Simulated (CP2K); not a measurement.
**CHBF2N (SMILES [N]=CB(F)F) at PM6**

Aim: the energy difference between two shapes of CHBF2N at PM6, from 2 runs. 

Program for the calculation: CP2K 2026.2.

4 further runs of the same task are left out: 2 that didn't finish, 2 set aside as unsound or not needed.

### 1 The system as given

CHBF2N: 6 atoms, total charge 0, spin state doublet. SMILES: `[N]=CB(F)F`. The coordinates come from a GFN2-xTB relaxation.

Bond lengths: N1–C2 1.221 Å, C2–B3 1.592 Å, B3–F4 1.304 Å, B3–F5 1.311 Å, C2–H6 1.103 Å. Angles: N1–C2–B3 125.6°, C2–B3–F4 123.4°, C2–B3–F5 120.7°, F4–B3–F5 115.9°, N1–C2–H6 121.7°, B3–C2–H6 112.7°.

### 2 Energy and gradient at PM6

calc.inp reads:

```
&FORCE_EVAL
   METHOD QS
   &DFT
      CHARGE 0
      MULTIPLICITY 2
      UKS T
      &QS
         METHOD PM6
         EPS_DEFAULT 1.0E-10
         &SE
            &COULOMB
               CUTOFF [angstrom] 50
               RC_RANGE [angstrom] 0
            &END COULOMB
            &EXCHANGE
               CUTOFF [angstrom] 50
               RC_RANGE [angstrom] 0
            &END EXCHANGE
         &END SE
      &END QS
      &POISSON
         PERIODIC NONE
         POISSON_SOLVER ANALYTIC
      &END POISSON
      ! self-consistent field
      &SCF
         SCF_GUESS ATOMIC
         EPS_SCF 1.0E-06
         MAX_SCF 30
         &OT ON
            MINIMIZER CG
            PRECONDITIONER FULL_ALL
         &END OT
         &OUTER_SCF
            EPS_SCF 1.0E-06
            MAX_SCF 5
         &END OUTER_SCF
      &END SCF
      ! extra output
      &PRINT
         &MOMENTS
            PERIODIC F
            REFERENCE COM
            MAX_MOMENT 1
         &END MOMENTS
         &MO_CUBES
            NLUMO 5
            NHOMO -1
            WRITE_CUBE F
         &END MO_CUBES
         &HIRSHFELD OFF
         &END HIRSHFELD
      &END PRINT
   &END DFT
   &SUBSYS
      ! vacuum box
      &CELL
         ABC [angstrom] 9.6 9.8 11
         PERIODIC NONE
      &END CELL
      &COORD
         N     -0.766400    -0.795130     1.479050
         C     -0.116570     0.009710     0.829840
         B      0.094570    -0.026280    -0.748090
         F     -0.419590    -0.941710    -1.521290
         F      0.814230     0.891250    -1.347690
         H      0.393760     0.862160     1.308180
      &END COORD
      &TOPOLOGY
         &CENTER_COORDINATES
         &END CENTER_COORDINATES
      &END TOPOLOGY
   &END SUBSYS
   ! extra output
   &PRINT
      &FORCES ON
      &END FORCES
   &END PRINT
&END FORCE_EVAL

&GLOBAL
   PROJECT calc
   RUN_TYPE ENERGY_FORCE
   PRINT_LEVEL MEDIUM
&END GLOBAL
```

Started as:

```console
$ OMP_NUM_THREADS=1 cp2k.psmp calc.inp > calc.out
```

The log of the run:

```text
CP2K| version string:                                       CP2K version 2026.2
[...]
 GLOBAL| Method name                                                        CP2K
[...]
 GLOBAL| Run type                                                   ENERGY_FORCE
[...]
                             - Atoms:                                          6
[...]
                             - Spherical basis functions:                     21
[...]
 Number of electrons:                                                         14
[...]
     1 OT CG       0.15E+00    0.1     0.19731912       -43.2612336758 -4.33E+01
[...]
    10 OT CG       0.89E+00    0.0     0.00000039       -48.3079712914 -4.24E-10
  *** SCF run converged in    10 steps ***
  Core-core repulsion energy [eV]:                           1679.92926416101341
  Core Hamiltonian energy [eV]:                             -2185.21494728637344
  Two-electron integral energy [eV]:                        -1618.48213403274463
  Electronic energy [eV]:                                   -2994.45601430274564
  Total energy [eV]:                                        -1314.52675014173224
  Atomic reference energy [eV]:                              1309.34462966464434
  Heat of formation [kcal/mol]:                              -119.50254660071367
[...]
 SE_DIPOLE| Moment [Debye]         -1.22463975      -1.74773635       0.18156156
 SE_DIPOLE| Derivative [a.u.]       0.00000000       0.00000000       0.00000000
 *** WARNING in qs_scf_post_se.F:140 :: Printing of MO cube files not ***
 *** implemented for Semi-Empirical method.                           ***
 ENERGY| Total FORCE_EVAL ( QS ) energy [hartree]            -48.307971291441739
 FORCES| Atomic forces [hartree/bohr]
 FORCES|   Atom     x               y               z               |f|
 FORCES|      1 -2.61943481E-02 -3.36725680E-02  2.12546534E-02   4.76628367E-02
 FORCES|      2  2.13533186E-02  2.78290311E-02 -1.66022816E-02   3.88079237E-02
 FORCES|      3 -1.35140862E-03  3.28012696E-04  1.08633302E-02   1.09519789E-02
 FORCES|      4 -1.46149691E-03 -3.97088270E-03 -8.45319888E-03   9.45306585E-03
 FORCES|      5  2.80522859E-03  2.69419605E-03 -6.33832332E-03   7.43655446E-03
 FORCES|      6  4.84870648E-03  6.79221086E-03 -7.24179814E-04   8.37666517E-03
 FORCES| Sum     5.55111512E-17 -4.44089210E-16  6.66133815E-16
 FORCES| Total atomic force                                       8.02515404E-16
[...]
```

It took 4.2 s on 1 thread of AMD EPYC, shared host; peak memory 0.18 GiB.

### 3 The distorted shape, same level

gas.inp reads:

```
&GLOBAL
  PROJECT_NAME gas
  RUN_TYPE ENERGY_FORCE
  PRINT_LEVEL MEDIUM
&END GLOBAL
&FORCE_EVAL
  METHOD QUICKSTEP
  &DFT
    CHARGE 0
    MULTIPLICITY 2
    UKS T
    &QS
      METHOD PM6
      EPS_DEFAULT 1.0E-10
      &SE
        &COULOMB
          CUTOFF [angstrom] 50
          RC_RANGE [angstrom] 0
        &END COULOMB
        &EXCHANGE
          CUTOFF [angstrom] 50
          RC_RANGE [angstrom] 0
        &END EXCHANGE
      &END SE
    &END QS
    &POISSON
      PERIODIC NONE
      POISSON_SOLVER ANALYTIC
    &END POISSON
    # SCF settings
    &SCF
      SCF_GUESS ATOMIC
      EPS_SCF 1.0E-06
      MAX_SCF 30
      &OT ON
        MINIMIZER CG
        PRECONDITIONER FULL_ALL
      &END OT
      &OUTER_SCF
        EPS_SCF 1.0E-06
        MAX_SCF 5
      &END OUTER_SCF
    &END SCF
    # extra output
    &PRINT
      &MOMENTS
        PERIODIC F
        REFERENCE COM
        MAX_MOMENT 1
      &END MOMENTS
      &MO_CUBES
        NLUMO 5
        NHOMO -1
        WRITE_CUBE F
      &END MO_CUBES
      &HIRSHFELD OFF
      &END HIRSHFELD
    &END PRINT
  &END DFT
  &SUBSYS
    &CELL
      ABC [angstrom] 9.6 9.9 11
      PERIODIC NONE
    &END CELL
    &COORD
      N     -0.829747    -0.827130     1.444136
      C     -0.223553     0.086080     0.816109
      B      0.085938    -0.019385    -0.696861
      F     -0.457136    -0.993291    -1.524265
      F      0.807022     0.875251    -1.413847
      H      0.340207     0.904996     1.288610
    &END COORD
    &TOPOLOGY
      &CENTER_COORDINATES
      &END CENTER_COORDINATES
    &END TOPOLOGY
  &END SUBSYS
  # extra output
  &PRINT
    &FORCES ON
    &END FORCES
  &END PRINT
&END FORCE_EVAL
```

Started as:

```console
$ OMP_NUM_THREADS=1 cp2k.psmp -i gas.inp -o gas.out
```

The log of the run:

```text
CP2K| version string:                                       CP2K version 2026.2
[...]
 GLOBAL| Method name                                                        CP2K
[...]
 GLOBAL| Run type                                                   ENERGY_FORCE
[...]
                             - Atoms:                                          6
[...]
                             - Spherical basis functions:                     21
[...]
 Number of electrons:                                                         14
[...]
     1 OT CG       0.15E+00    0.1     0.19732412       -43.4375039167 -4.34E+01
[...]
    10 OT CG       0.89E+00    0.1     0.00000034       -48.3020948174 -2.92E-10
  *** SCF run converged in    10 steps ***
  Core-core repulsion energy [eV]:                           1658.81148096357470
  Core Hamiltonian energy [eV]:                             -2184.02188535776168
  Two-electron integral energy [eV]:                        -1578.31287751386958
  Electronic energy [eV]:                                   -2973.17832411469681
  Total energy [eV]:                                        -1314.36684315112188
  Atomic reference energy [eV]:                              1309.34462966464434
  Heat of formation [kcal/mol]:                              -115.81500350292525
[...]
 SE_DIPOLE| Moment [Debye]         -1.37784611      -1.82526291      -0.64617524
 SE_DIPOLE| Derivative [a.u.]       0.00000000       0.00000000       0.00000000
 *** WARNING in qs_scf_post_se.F:140 :: Printing of MO cube files not ***
 *** implemented for Semi-Empirical method.                           ***
 ENERGY| Total FORCE_EVAL ( QS ) energy [hartree]            -48.302094817397219
 FORCES| Atomic forces [hartree/bohr]
 FORCES|   Atom     x               y               z               |f|
 FORCES|      1  2.29445188E-03  1.47656618E-02 -7.38730750E-03   1.66691808E-02
 FORCES|      2  5.61787244E-03 -2.05677092E-02  2.71136975E-02   3.44926621E-02
 FORCES|      3 -1.27203602E-02 -1.49934142E-02 -6.80363222E-02   7.08205561E-02
 FORCES|      4  2.31428536E-02  3.57162600E-02  2.83754913E-02   5.11508691E-02
 FORCES|      5 -1.40406218E-02 -2.13897652E-02  1.66515167E-02   3.05275961E-02
 FORCES|      6 -4.29419592E-03  6.46896682E-03  3.28292427E-03   8.43002029E-03
 FORCES| Sum     7.77156117E-16 -9.43689571E-16 -1.88737914E-15
 FORCES| Total atomic force                                       2.24871556E-15
[...]
```

Run time: 3.9 s. Hardware: 1 thread of AMD EPYC, shared host; peak memory 0.18 GiB.

### 4 Outcome

At PM6:

```
                                                  quantity            value
                                 first shape: total energy     -48.30797 Eh
                                first shape: dipole moment           2.14 D
    first shape: heat of formation at this unrelaxed shape  -119.5 kcal/mol
                     first shape: largest force on an atom       2.451 eV/Å
                             distorted shape: total energy     -48.30209 Eh
                            distorted shape: dipole moment           2.38 D
distorted shape: heat of formation at this unrelaxed shape  -115.8 kcal/mol
                 distorted shape: largest force on an atom       3.642 eV/Å
                    energy change with the atoms displaced         0.160 eV
```

What this shows: With the atoms displaced the energy rises by 0.16 eV (3.7 kcal/mol). The first shape isn't relaxed at this level, so the change isn't measured from a minimum. The largest force (first shape) is 2.45 eV/Å: the shape isn't a stationary point for this species at this level.
